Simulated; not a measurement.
Born–Oppenheimer molecular dynamics of a periodic cell of 27 atoms, Na$_{7}$Te$_{4}$O$_{16}$ (host Na2TeO4, host structure Pbcn, one Na atom removed). It goes on from the last frame of an earlier run, with new velocities.

Level of theory: DFT PBE, scalar-relativistic, plane waves, PAW. Settings: accuracy low, cutoff 420 eV, k mesh 2x1x2, fermi-dirac smearing 0.05 eV, no spin polarisation.

```json
{
 "ensemble": "NVE (velocity Verlet)",
 "time step": "1 fs",
 "steps asked": "340",
 "starting velocities drawn for": "2400 K",
 "seed": "34642"
}
```

Frames 20 fs apart, positions in Å, forces in eV/Å.

Velocities at 160.0 fs (Å/ps):

```
Na -0.81 25.16 14.51
Na 0.26 7.10 2.94
Na 8.08 1.48 0.29
Na 6.25 0.56 1.57
Na -2.10 7.32 -0.10
Na -0.58 -4.70 -0.87
Na -0.13 -8.93 -6.85
Te -4.54 1.89 0.30
Te 3.35 0.22 3.01
Te -0.61 -2.31 -2.52
Te 5.82 0.45 -5.45
O -18.10 6.38 12.21
O -18.80 -5.14 -2.93
O 19.13 -0.49 -6.86
O -22.30 2.37 12.79
O 14.18 -11.13 -0.62
O -16.02 7.03 -3.39
O 0.43 -2.68 -0.61
O -17.61 -4.70 4.21
O -12.59 -3.18 9.89
O 5.97 3.36 15.62
O -4.77 2.73 0.00
O 20.99 3.33 4.49
O 4.05 -13.14 -22.29
O -5.63 -17.45 0.52
O 6.24 -1.82 -8.34
O -3.09 -7.70 5.92
```

```xyz
27
Lattice="5.3291 0.0000 0.0000 0.0000 11.8251 0.0000 0.0000 0.0000 5.0407" Properties=species:S:1:pos:R:3:forces:R:3 time_fs=160.0 energy_less_start_eV=1.438 T=1973
Na 0.158 7.236 3.721 -0.29 0.93 0.64
Na 2.682 9.992 0.712 0.13 -0.37 0.30
Na 0.033 4.687 1.487 1.80 -1.26 -0.82
Na 3.008 1.348 3.675 -0.80 0.44 -0.09
Na 0.551 2.766 4.159 -2.19 -0.13 0.96
Na 2.923 3.541 1.070 -0.94 -1.13 2.61
Na 0.160 9.380 1.794 0.43 -1.98 -1.37
Te 0.145 10.893 4.076 -1.46 1.25 2.35
Te 2.856 6.963 1.390 -0.34 2.48 1.20
Te 0.064 0.873 1.582 3.64 2.14 -0.58
Te 2.748 5.072 3.918 -2.01 0.65 -5.88
O 1.414 7.753 0.600 -1.05 3.02 0.35
O 1.461 9.886 3.509 2.72 -1.33 -1.28
O 4.414 9.425 4.692 1.39 2.06 -0.52
O 3.591 8.476 2.268 -0.41 -1.99 -0.90
O 3.926 3.925 4.508 4.72 -1.70 0.99
O 4.250 2.144 2.057 -0.49 1.84 0.23
O 1.644 1.841 0.935 -1.33 1.94 0.22
O 1.988 3.415 3.037 0.77 3.24 -0.04
O 1.730 5.556 0.333 -2.31 -4.07 0.14
O 0.854 0.844 3.335 1.38 -1.10 -0.55
O 4.463 0.531 4.982 -1.66 -0.55 0.02
O 4.014 5.661 2.458 -1.44 0.70 -0.22
O 1.588 6.151 2.572 -0.03 -0.49 2.79
O 1.449 11.736 0.609 -0.60 -3.59 -0.53
O 4.611 11.182 2.310 -2.66 -1.71 0.59
O 3.615 6.638 4.734 3.04 0.70 -0.58
27
Lattice="5.3291 0.0000 0.0000 0.0000 11.8251 0.0000 0.0000 0.0000 5.0407" Properties=species:S:1:pos:R:3:forces:R:3 time_fs=180.0 energy_less_start_eV=0.300 T=2311
Na 0.157 7.760 4.018 0.87 -1.63 -0.92
Na 2.758 10.061 0.786 1.17 -0.80 0.28
Na 0.253 4.576 1.466 -1.22 -0.97 0.96
Na 3.042 1.417 3.689 -1.14 0.96 -0.45
Na 0.380 2.839 4.244 2.54 -2.16 -0.75
Na 2.837 3.419 1.171 -0.23 0.45 -0.47
Na 0.132 9.130 1.613 -2.53 2.43 1.74
Te 0.069 10.965 4.093 2.35 -0.72 -2.62
Te 2.884 6.995 1.446 -4.04 -1.32 -2.20
Te 0.091 0.877 1.540 -0.21 -0.22 1.02
Te 2.846 5.050 3.777 1.93 -1.30 3.84
O 1.232 7.935 0.871 4.67 -3.86 -1.48
O 1.378 9.702 3.330 -0.55 1.58 0.79
O 4.638 9.445 4.660 -2.92 -0.02 1.11
O 3.224 8.416 2.449 2.19 1.54 0.57
O 4.251 3.845 4.513 -4.97 3.63 -0.01
O 4.162 2.196 1.998 2.27 -1.49 0.61
O 1.456 1.917 0.944 -0.52 0.15 -0.62
O 1.871 3.688 3.081 0.36 -2.18 -0.58
O 1.589 5.200 0.217 3.02 0.79 -1.91
O 0.989 0.762 3.419 -0.82 -0.47 -1.85
O 4.239 0.470 5.003 0.61 -0.89 0.25
O 4.191 5.833 2.521 -0.91 -0.12 -0.99
O 1.669 5.931 2.579 -0.21 3.06 0.13
O 1.151 11.166 0.604 -1.00 1.45 1.12
O 4.470 11.036 2.262 -0.16 1.69 1.43
O 3.811 6.591 4.824 -0.54 0.41 1.01
27
Lattice="5.3291 0.0000 0.0000 0.0000 11.8251 0.0000 0.0000 0.0000 5.0407" Properties=species:S:1:pos:R:3:forces:R:3 time_fs=200.0 energy_less_start_eV=0.778 T=2167
Na 0.296 8.036 4.184 0.02 -1.73 -1.22
Na 2.933 10.028 0.915 -3.01 1.21 1.84
Na 0.358 4.331 1.528 -0.87 0.67 -0.02
Na 2.912 1.618 3.648 -0.04 -0.12 0.27
Na 0.348 2.720 4.250 -0.85 1.01 -2.38
Na 2.742 3.338 1.226 2.27 -0.17 -2.07
Na -0.124 9.047 1.610 0.57 -0.37 0.89
Te 0.038 11.000 4.047 -1.31 -4.62 -0.26
Te 2.850 6.999 1.472 1.90 1.25 1.27
Te 0.120 0.850 1.523 -2.40 -1.88 -0.69
Te 2.981 5.019 3.683 -4.06 1.29 0.09
O 1.472 7.792 0.789 -2.78 2.22 -1.78
O 1.276 9.800 3.267 -0.65 0.74 0.89
O 4.304 9.550 4.785 1.87 0.12 -2.73
O 3.284 8.510 2.637 0.50 -1.31 -1.67
O 4.133 4.114 4.628 3.12 -2.82 1.22
O 4.356 2.162 2.125 -0.52 1.04 0.58
O 1.258 2.101 0.791 0.41 -2.66 0.31
O 1.867 3.575 2.907 1.39 1.29 2.05
O 1.760 4.901 -0.004 -0.84 1.40 2.04
O 1.045 0.620 3.141 1.22 0.88 1.79
O 4.100 0.301 5.064 1.17 2.00 0.03
O 4.165 5.961 2.432 1.02 -2.30 0.86
O 1.679 6.276 2.780 -0.05 -1.07 0.78
O 0.763 10.870 0.856 2.15 2.50 -0.82
O 4.221 11.192 2.515 0.19 1.49 -0.17
O 3.974 6.669 5.075 -0.42 -0.07 -1.09
27
Lattice="5.3291 0.0000 0.0000 0.0000 11.8251 0.0000 0.0000 0.0000 5.0407" Properties=species:S:1:pos:R:3:forces:R:3 time_fs=220.0 energy_less_start_eV=0.509 T=2248
Na 0.377 8.018 4.022 -1.04 -1.08 -0.58
Na 2.766 10.139 1.253 -0.29 0.34 0.17
Na 0.329 4.166 1.608 0.09 0.21 -0.26
Na 2.787 1.788 3.661 1.42 -1.38 0.99
Na 0.266 2.683 3.939 1.07 -0.16 0.92
Na 2.928 3.220 1.023 -0.43 -1.01 0.46
Na -0.276 8.972 1.705 3.03 0.93 -1.81
Te -0.043 10.946 3.996 0.73 3.01 1.51
Te 2.840 7.031 1.513 -2.13 0.05 -2.88
Te 0.084 0.770 1.510 -1.25 4.37 3.20
Te 3.056 5.016 3.638 -2.21 -1.79 7.06
O 1.464 7.933 0.625 1.19 -0.16 1.73
O 1.223 9.880 3.282 0.52 -0.96 -0.33
O 4.123 9.720 4.532 -0.99 -1.88 1.48
O 3.465 8.369 2.535 -0.63 0.00 0.72
O 4.376 4.013 4.862 -1.98 1.92 -2.67
O 4.450 2.352 2.353 0.62 -1.35 -2.49
O 1.240 1.883 0.625 0.70 0.29 -0.01
O 2.035 3.511 2.958 0.93 3.27 0.11
O 1.809 4.961 0.252 1.82 1.36 -0.98
O 1.224 0.634 3.134 -2.29 -1.03 0.22
O 4.211 0.508 5.128 -0.43 0.44 -1.03
O 4.286 5.686 2.424 -0.68 0.24 -0.47
O 1.680 6.542 3.014 1.66 -2.74 -0.49
O 0.848 11.001 0.990 0.08 -1.55 -2.56
O 4.024 11.688 2.710 0.92 -1.12 -1.30
O 4.034 6.736 5.123 -0.45 -0.23 -0.72
27
Lattice="5.3291 0.0000 0.0000 0.0000 11.8251 0.0000 0.0000 0.0000 5.0407" Properties=species:S:1:pos:R:3:forces:R:3 time_fs=240.0 energy_less_start_eV=0.034 T=2390
Na 0.249 7.825 3.675 0.19 -1.02 1.12
Na 2.541 10.305 1.672 1.06 -0.22 -0.33
Na 0.308 4.061 1.626 1.21 1.26 -1.19
Na 2.833 1.770 3.791 -0.15 -0.72 -0.89
Na 0.337 2.665 3.765 0.40 0.38 1.90
Na 3.108 2.971 0.849 -1.05 0.37 1.01
Na -0.039 9.012 1.564 -0.76 0.91 -0.97
Te -0.122 10.949 4.000 -0.19 -2.01 0.27
Te 2.798 7.034 1.491 1.63 -1.27 -2.08
Te 0.017 0.795 1.559 3.09 -0.34 -4.39
Te 3.098 5.021 3.789 -0.80 2.93 -1.03
O 1.546 8.204 0.773 1.47 -1.79 -0.25
O 1.271 9.727 3.230 -3.02 1.35 1.25
O 3.921 9.630 4.458 1.11 1.49 0.83
O 3.660 8.304 2.580 -0.62 -0.75 -1.18
O 4.338 4.190 4.624 4.54 -3.97 2.63
O 4.628 2.312 2.058 -1.49 2.99 1.17
O 1.382 1.634 0.518 0.02 0.65 1.40
O 2.143 3.690 2.960 -0.52 -1.10 0.31
O 2.172 5.319 0.380 -2.25 -0.48 2.14
O 1.034 0.485 3.220 0.65 0.71 -1.19
O 4.265 0.809 4.980 0.62 -1.80 0.37
O 4.268 5.436 2.361 -1.09 1.88 -0.44
O 1.945 6.295 3.144 -2.54 2.68 -2.29
O 0.870 10.970 0.586 -1.15 0.26 1.44
O 3.954 11.897 2.632 -0.26 -3.21 -0.22
O 4.035 6.774 4.970 -0.10 0.84 0.61
27
Lattice="5.3291 0.0000 0.0000 0.0000 11.8251 0.0000 0.0000 0.0000 5.0407" Properties=species:S:1:pos:R:3:forces:R:3 time_fs=260.0 energy_less_start_eV=-0.199 T=2459
Na 0.160 7.477 3.506 0.43 0.44 0.78
Na 2.454 10.399 2.047 -1.13 -1.75 -0.78
Na 0.460 4.163 1.474 0.20 1.31 0.23
Na 2.870 1.635 3.785 -0.44 -0.54 -1.32
Na 0.512 2.659 3.912 0.11 -1.81 -0.15
Na 3.078 2.781 0.812 -0.82 1.72 0.06
Na 0.059 9.217 1.299 -1.10 -1.23 0.15
Te -0.224 10.920 3.998 -2.54 2.98 1.92
Te 2.820 6.985 1.421 3.04 1.93 2.20
Te 0.013 0.845 1.522 0.77 0.60 -2.98
Te 3.171 5.118 3.977 0.50 -0.59 -2.20
O 1.765 8.231 0.683 -1.15 0.24 -0.37
O 0.812 9.732 3.331 3.15 -3.73 -2.27
O 3.851 9.751 4.598 -1.15 -0.07 0.94
O 3.809 8.281 2.515 -1.10 -0.62 -1.78
O 4.690 3.986 4.601 -4.28 3.11 -0.16
O 4.627 2.523 1.892 1.12 -2.30 2.29
O 1.539 1.552 0.663 -1.05 0.17 0.28
O 2.063 3.509 2.912 2.42 2.34 2.08
O 2.099 5.415 0.694 -1.02 -2.72 -3.30
O 0.956 0.471 3.085 1.32 0.09 1.18
O 4.386 0.753 4.854 -0.63 0.30 0.46
O 4.044 5.546 2.255 1.14 0.07 1.14
O 1.810 6.346 2.937 -0.14 -0.58 1.52
O 0.753 11.006 0.630 0.39 0.70 0.58
O 3.954 11.524 2.457 2.17 1.79 -0.12
O 3.989 6.906 4.903 -0.25 -1.85 -0.38
27
Lattice="5.3291 0.0000 0.0000 0.0000 11.8251 0.0000 0.0000 0.0000 5.0407" Properties=species:S:1:pos:R:3:forces:R:3 time_fs=280.0 energy_less_start_eV=1.126 T=2065
Na 0.079 7.222 3.488 -0.25 1.56 0.29
Na 2.291 10.277 2.312 0.88 -0.48 -0.31
Na 0.549 4.404 1.401 -1.94 -0.51 1.82
Na 2.850 1.432 3.568 0.69 0.72 -0.58
Na 0.659 2.485 4.073 -0.69 1.26 -0.53
Na 2.952 2.869 0.817 2.24 2.26 0.81
Na -0.106 9.291 1.093 0.60 -1.60 0.53
Te -0.371 10.902 3.997 3.47 -2.26 -0.75
Te 2.905 6.952 1.403 -4.84 -0.54 0.01
Te 0.040 0.898 1.420 2.60 -0.91 2.96
Te 3.237 5.195 4.097 -4.02 1.47 -6.76
O 1.858 8.248 0.374 -0.19 -1.65 1.27
O 0.619 9.349 3.227 -1.11 2.12 1.71
O 3.632 9.957 4.876 0.12 0.92 -1.40
O 3.813 8.243 2.164 0.94 2.18 1.53
O 4.468 4.147 4.630 5.42 -3.60 2.70
O 4.740 2.435 2.200 -1.28 0.11 -0.44
O 1.597 1.592 0.819 -0.34 0.65 -1.16
O 2.452 3.797 3.334 -2.71 -3.69 -2.16
O 1.981 5.127 0.369 0.63 2.18 1.56
O 1.116 0.506 3.119 -2.15 -1.86 0.54
O 4.373 0.765 4.831 -0.79 1.49 0.07
O 4.040 5.686 2.345 1.57 -0.73 -0.47
O 1.682 6.348 2.856 2.41 -0.58 -0.88
O 0.844 11.102 0.943 0.09 -1.22 -3.64
O 4.213 11.382 2.266 -2.53 0.39 1.37
O 3.933 6.722 4.785 1.14 2.32 1.92
27
Lattice="5.3291 0.0000 0.0000 0.0000 11.8251 0.0000 0.0000 0.0000 5.0407" Properties=species:S:1:pos:R:3:forces:R:3 time_fs=300.0 energy_less_start_eV=-0.041 T=2413
Na 0.005 7.222 3.505 2.10 1.09 -0.59
Na 2.215 10.056 2.516 0.32 -0.06 -0.33
Na 0.370 4.541 1.603 1.31 -1.57 0.99
Na 2.891 1.305 3.237 -0.44 0.02 0.04
Na 0.697 2.459 4.134 -0.91 0.87 -1.22
Na 3.107 3.258 0.959 -0.22 -0.83 0.97
Na -0.161 9.133 0.925 1.06 -0.16 0.02
Te -0.430 10.848 3.983 -0.30 3.69 0.40
Te 2.912 6.912 1.407 -1.73 4.53 -2.25
Te 0.123 0.921 1.389 -1.15 -2.05 1.36
Te 3.276 5.256 4.032 0.27 -6.43 -0.95
O 1.696 8.148 0.195 1.38 -2.29 2.42
O 0.287 9.318 3.423 1.28 -1.33 -0.54
O 3.402 10.314 4.909 -0.18 -0.47 -0.49
O 3.802 8.392 2.101 -2.10 -1.92 1.18
O 4.726 4.073 4.935 -2.37 2.50 -2.55
O 4.654 2.289 2.414 0.79 0.06 -1.46
O 1.622 1.784 0.772 0.20 -0.12 1.35
O 2.464 3.508 3.432 0.75 2.99 0.15
O 1.880 5.314 0.447 3.09 1.21 -1.20
O 0.926 0.181 3.288 1.48 1.14 -2.04
O 4.234 1.052 4.880 1.50 -0.88 1.27
O 4.328 5.691 2.392 -2.01 0.72 0.71
O 1.943 6.170 2.774 -1.94 -0.32 3.25
O 0.886 11.032 0.539 -1.46 0.70 0.48
O 4.076 11.393 2.308 -0.58 0.16 -0.17
O 4.095 6.830 4.984 -0.13 -1.29 -0.81
```

Of the whole run (340 fs, mean temperature of the second half 2141 K): The conserved energy stayed within 0.33 meV per atom of its start (net change 0.069 meV per atom), so the integration is sound. A run of 0.34 ps of so small a system gives no equilibrium averages. Limits of this set-up: coarse k mesh, odd electron count without spin, low accuracy level.

Run time: 29 min on 2 threads of Arm Neoverse V1, with other jobs on the host, peak memory 0.88 GiB.
